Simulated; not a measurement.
I need a geometry optimisation of C₂H₄INSi, SMILES I[SiH2]C1=NC1. Use the program's Python interface. Level of theory: PBE0, def2-SVP basis, multiplicity 1, D3BJ dispersion.

```xyz
9

I    -1.2236    2.5393   -0.4663
Si    0.5606    0.9709   -0.7962
C     0.2035   -0.4904    0.0677
N     0.7674   -1.6360    0.3515
C    -0.6422   -1.2064    0.9082
H     0.6879    0.7922   -2.2667
H     1.8297    1.6730   -0.3493
H    -0.5981   -0.9979    1.9833
H    -1.4967   -1.6909    0.5507
```

The script, `run_opt.py`:
```python
"""Geometry optimisation of C2H4INSi."""

import dft as az
import numpy as np

geometry_ang = [
    ("I", (-1.2236, 2.5393, -0.4663)),
    ("Si", (0.5606, 0.9709, -0.7962)),
    ("C", (0.2035, -0.4904, 0.0677)),
    ("N", (0.7674, -1.636, 0.3515)),
    ("C", (-0.6422, -1.2064, 0.9082)),
    ("H", (0.6879, 0.7922, -2.2667)),
    ("H", (1.8297, 1.673, -0.3493)),
    ("H", (-0.5981, -0.9979, 1.9833)),
    ("H", (-1.4967, -1.6909, 0.5507)),
]
molecule = az.Crystal.molecule()
for symbol, xyz in geometry_ang:
    molecule = molecule.atom(symbol, xyz)

job = (
    molecule.calculation()
    .basis(gaussian="def2-SVP")
    .functional("pbe0", dispersion="d3bj")
)
symbols = [site.symbol for site in molecule.cartesian_sites]
start = np.array([site.position_ang for site in molecule.cartesian_sites], dtype=float)
rep = job.relax(force_tolerance=0.005).run(threads=1).report
end = np.array(rep["positions_ang"])

print(f"E = {rep['free_energy_ev']:.6f} eV = {rep['free_energy_ev'] / 27.211386246:.7f} Ha")
print("converged:", rep["converged"], " doubts:", rep["published_state_doubts"] or "none")

print("final positions (A) and the move of each atom")
for symbol, xyz, old in zip(symbols, end, start):
    print(f"{symbol:2s} {xyz[0]:10.5f} {xyz[1]:10.5f} {xyz[2]:10.5f}   {np.linalg.norm(xyz - old):7.4f}")
with open("c2h4insi_opt.xyz", "w") as handle:
    handle.write(f"{len(symbols)}\nrelaxed C2H4INSi\n")
    handle.writelines(f"{s:2s} {x:11.6f} {y:11.6f} {z:11.6f}\n" for s, (x, y, z) in zip(symbols, end))
```

Output of `python run_opt.py`:
```text
E = -19594.280618 eV = -720.0765312 Ha
converged: True  doubts: none
final positions (A) and the move of each atom
I    -0.82815    2.90524   -0.11292    0.6443
Si    0.57310    1.06665   -0.90150    0.1429
C     0.23784   -0.37939    0.22253    0.1936
N     0.82783   -1.13638    1.03997    0.8528
C    -0.64401   -1.35760    0.85333    0.1609
H     0.16271    0.71626   -2.28742    0.5311
H     2.00472    1.45948   -0.82533    0.5503
H    -1.29765   -1.05832    1.68202    0.7641
H    -0.94790   -2.26213    0.31222    0.8273
```

It writes `c2h4insi_opt.xyz`:
```text
9
relaxed C2H4INSi
I    -0.828153    2.905235   -0.112923
Si    0.573105    1.066649   -0.901496
C     0.237842   -0.379389    0.222533
N     0.827832   -1.136383    1.039973
C    -0.644015   -1.357601    0.853333
H     0.162714    0.716259   -2.287417
H     2.004723    1.459483   -0.825335
H    -1.297653   -1.058320    1.682016
H    -0.947895   -2.262132    0.312216
```

Reading the output:
- Total energies depend on the basis set; only differences at equal settings carry meaning.
- The end point is the stationary point reached from this start; no frequency run checks that it is a minimum, and the basis set is modest.
- def2 sets replace the cores of elements past krypton by effective core potentials.
- The whole script took 2.8 min on 1 thread of Arm Neoverse V1, with other jobs on the host, peak memory 0.33 GiB.
